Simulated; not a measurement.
# B3LYP/6-31G(d) (spherical functions) run of C2H7AlO (SMILES [CH3][Al]([CH3])[OH])

Aim: the electronic atomisation energy of C2H7AlO at B3LYP/6-31G* (spherical functions), from 5 runs. 

Program for the calculation: unnamed code.

41 further runs of the same task are left out: 41 set aside as unsound or not needed.

### Step 1. The structure to begin with

C2H7AlO has 11 atoms, charge 0, and is taken as a singlet. SMILES: `[CH3][Al]([CH3])[OH]`. The coordinates come from a PBE0-D4/def2-TZVP relaxation.

Bond lengths: C1–Al2 1.945 Å, Al2–C3 1.954 Å, Al2–O4 1.705 Å, C1–H5 1.095 Å, C1–H6 1.095 Å, C1–H7 1.092 Å, C3–H8 1.096 Å, C3–H9 1.094 Å, C3–H10 1.094 Å, O4–H11 0.955 Å. Some angles: C1–Al2–C3 124.1°, C1–Al2–O4 115.8°, C3–Al2–O4 120.1°, Al2–C1–H5 111.5°, Al2–C1–H6 111.0°, Al2–C1–H7 111.9°, Al2–C3–H8 110.5°, Al2–C3–H9 112.7°, Al2–C3–H10 111.9°, Al2–O4–H11 123.0°.

### Step 2. The energy at B3LYP/6-31G(d) (spherical functions)

The input, job.yaml:

```yaml
crystal:
  periodic: [false, false, false]
  atoms:
    - symbol: C
      position_ang: [-0.015900, 1.513700, -1.055700]
    - symbol: Al
      position_ang: [-0.229400, -0.242300, -0.246600]
    - symbol: C
      position_ang: [0.537500, -0.754200, 1.475800]
    - symbol: O
      position_ang: [-1.135900, -1.369900, -1.148400]
    - symbol: H
      position_ang: [1.037800, 1.807200, -1.105000]
    - symbol: H
      position_ang: [-0.523000, 2.283700, -0.464200]
    - symbol: H
      position_ang: [-0.425500, 1.548200, -2.067700]
    - symbol: H
      position_ang: [1.530400, -1.197100, 1.337200]
    - symbol: H
      position_ang: [-0.068800, -1.495100, 2.004500]
    - symbol: H
      position_ang: [0.667000, 0.108000, 2.136200]
    - symbol: H
      position_ang: [-1.308600, -2.259500, -0.845500]
basis:
  gaussian:
    orbitals: 6-31G_st_-spherical.json
hamiltonian:
  xc: {name: B3LYP}
accuracy: high
output:
  orbitals: {seedname: orbitals}
```

The basis set 6-31G* is read from a file made from the Basis Set Exchange's data (not shown).

Started as:

```
$ dft run job.yaml --threads 1 --pin off --max-ram 3480MiB --events-out events.jsonl --progress --plain --runs-dir runs
```

What it wrote:

```text
Warning: RAYON_NUM_THREADS=1 ignored (pool sized by the plan → 1); use --threads N
Functional definition: B3LYP
  name "B3LYP"
  parameter a0 = 0.2
  parameter ax = 0.72
  parameter ac = 0.81
  exchange = (1 - a0 - ax)*slater_x + ax*b88_x + a0*exact_x
  correlation = (1 - ac)*vwn_rpa_c + ac*lyp_c
1741 factors; integrals over basis functions are off by at most 4.4e-9 eV
mean field evaluation 1: about -10820.1330 eV, gradient 8.1e1 eV
mean field evaluation 2: about -10802.4168 eV, gradient 1.2e2 eV
mean field evaluation 4: about -10833.8212 eV, gradient 3.9e0 eV
mean field evaluation 8: about -10834.0271 eV, gradient 1.9e-1 eV
mean field evaluation 16: about -10834.0273 eV, gradient 1.0e-5 eV
mean field -10834.02726034 eV, -398.1431582500 hartree, gradient 5.5e-8 eV, S^2 0.000000; 0 other end points of the search recorded, 0 dependent functions left out
reference -10834.02730477 eV, -398.1431598828 hartree; 20, 20 occupied and 54, 54 virtual orbitals, 1741 factors
Total energy: -10834.02730477 eV, -398.1431598828 hartree
```

Wall time 6.6 s (1 thread of Arm Neoverse V2, shared host); peak memory 0.24 GiB.

### Step 3. The Al atom, same level

The input, in.yaml:

```yaml
crystal:
  periodic: [false, false, false]
  atoms:
    - {symbol: Al, position_ang: [0.000000, 0.000000, 0.000000]}
basis:
  gaussian: {orbitals: 6-31G_st_-spherical.json}
hamiltonian: {xc: {name: B3LYP}}
magnetization: {spin_polarized: true, initial_magnetization: 1}
accuracy: high
```

The basis set 6-31G* is read from a file made from the Basis Set Exchange's data (not shown).

Run the same way, it converges to -242.36652 Eh (log not shown).

### Step 4. The C atom, same level

The input, input.yaml:

```yaml
basis:
  gaussian:
    orbitals: 6-31G_st_-spherical.json
crystal:
  periodic: [false, false, false]
  atoms:
    - {symbol: C, position_ang: [0.000000, 0.000000, 0.000000]}
magnetization:
  spin_polarized: true
  initial_magnetization: 2
hamiltonian:
  xc: {name: B3LYP}
accuracy: high
```

The basis set 6-31G* is read from a file made from the Basis Set Exchange's data (not shown).

Started as:

```
$ dft run input.yaml --threads 1 --pin off --max-ram 3480MiB --events-out events.jsonl --progress --plain --runs-dir runs
```

What it wrote:

```text
Warning: RAYON_NUM_THREADS=1 ignored (pool sized by the plan → 1); use --threads N
[... 7 set-up lines as earlier in the session ...]
96 factors; integrals over basis functions are off by at most 1.1e-9 eV
mean field evaluation 1: about -1029.7320 eV, gradient 3.6e0 eV
mean field evaluation 2: about -1029.7994 eV, gradient 1.0e0 eV
mean field evaluation 4: about -1029.8062 eV, gradient 2.3e-1 eV
mean field evaluation 8: about -1029.8066 eV, gradient 6.7e-6 eV
mean field -1029.80656969 eV, -37.8446934081 hartree, gradient 9.8e-9 eV, S^2 2.001951; 0 other end points of the search recorded, 0 dependent functions left out
reference -1029.80658741 eV, -37.8446940593 hartree; 4, 2 occupied and 10, 12 virtual orbitals, 96 factors
Total energy: -1029.80658741 eV, -37.8446940593 hartree
```

Run time: 0.26 s. Hardware: 1 thread of Arm Neoverse V2, shared host.

### Step 5. The H atom, same level

The input, run.yaml:

```yaml
basis:
  gaussian: {orbitals: "6-31G*"}
crystal:
  periodic: [false, false, false]
  atoms:
    - {symbol: H, position_ang: [0.000000, 0.000000, 0.000000]}
magnetization: {spin_polarized: true, initial_magnetization: 1}
hamiltonian: {xc: {name: B3LYP}}
accuracy: high
```

Started as:

```
$ dft run run.yaml --threads 1 --pin off --max-ram 3480MiB --events-out events.jsonl --progress --plain --runs-dir runs
```

What it wrote:

```text
Warning: RAYON_NUM_THREADS=1 ignored (pool sized by the plan → 1); use --threads N
[... 7 set-up lines as earlier in the session ...]
3 factors; integrals over basis functions are off by at most 5.4e-10 eV
mean field evaluation 1: about -13.6135 eV, gradient 2.1e-1 eV
mean field evaluation 2: about -13.6127 eV, gradient 2.0e-1 eV
mean field evaluation 4: about -13.6131 eV, gradient 4.2e-7 eV
mean field evaluation 8: about -13.6131 eV, gradient 8.0e-10 eV
mean field -13.61309805 eV, -0.5002721262 hartree, gradient 8.6e-9 eV, S^2 0.750000; 0 other end points of the search recorded, 0 dependent functions left out
reference -13.61311596 eV, -0.5002727842 hartree; 1, 0 occupied and 1, 2 virtual orbitals, 3 factors
Total energy: -13.61311596 eV, -0.5002727842 hartree
```

It took 0.1 s on 1 thread of Arm Neoverse V2, shared host.

### Step 6. The O atom

The input, in.yaml:

```yaml
crystal:
  periodic: [false, false, false]
  atoms:
    - {symbol: O, position_ang: [0.000000, 0.000000, 0.000000]}
basis:
  gaussian:
    orbitals: 6-31G_st_-spherical.json
magnetization:
  spin_polarized: true
  initial_magnetization: 2
hamiltonian:
  xc: {name: B3LYP}
accuracy: high
```

The basis set 6-31G* is read from a file made from the Basis Set Exchange's data (not shown).

Started as:

```
$ dft run in.yaml --threads 1 --pin off --max-ram 3480MiB --events-out events.jsonl --progress --plain --runs-dir runs
```

What it wrote:

```text
Warning: RAYON_NUM_THREADS=1 ignored (pool sized by the plan → 1); use --threads N
[... 7 set-up lines as earlier in the session ...]
96 factors; integrals over basis functions are off by at most 1.3e-9 eV
mean field evaluation 1: about -2042.3583 eV, gradient 5.4e0 eV
mean field evaluation 2: about -2042.4299 eV, gradient 3.3e0 eV
mean field evaluation 4: about -2042.4706 eV, gradient 1.8e-2 eV
mean field evaluation 8: about -2042.4704 eV, gradient 1.5e-4 eV
mean field -2042.47041935 eV, -75.0594034748 hartree, gradient 7.8e-10 eV, S^2 2.002219; 0 other end points of the search recorded, 0 dependent functions left out
reference -2042.47043006 eV, -75.0594038687 hartree; 5, 3 occupied and 9, 11 virtual orbitals, 96 factors
Total energy: -2042.47043006 eV, -75.0594038687 hartree
```

Wall time 0.26 s (1 thread of Arm Neoverse V2, shared host).

### Step 7. Summary of results

Level: B3LYP/6-31G* (spherical functions).

| quantity | value |
| --- | --- |
| molecule: total energy | -398.14316 Eh |
| molecule: HOMO energy | -7.14 eV |
| molecule: LUMO energy | 0.06 eV |
| molecule: HOMO–LUMO gap | 7.20 eV |
| Al atom: total energy | -242.36652 Eh |
| Al atom: ⟨S²⟩ | 0.752 |
| C atom: total energy | -37.84469 Eh |
| C atom: ⟨S²⟩ | 2.002 |
| H atom: total energy | -0.50027 Eh |
| H atom: ⟨S²⟩ | 0.750 |
| O atom: total energy | -75.05940 Eh |
| O atom: ⟨S²⟩ | 2.002 |
| electronic atomisation energy | 41.523 eV |

**Reading.** Taking the molecule apart into free atoms costs 41.52 eV (958 kcal/mol), before zero-point energy and without spin-orbit coupling.
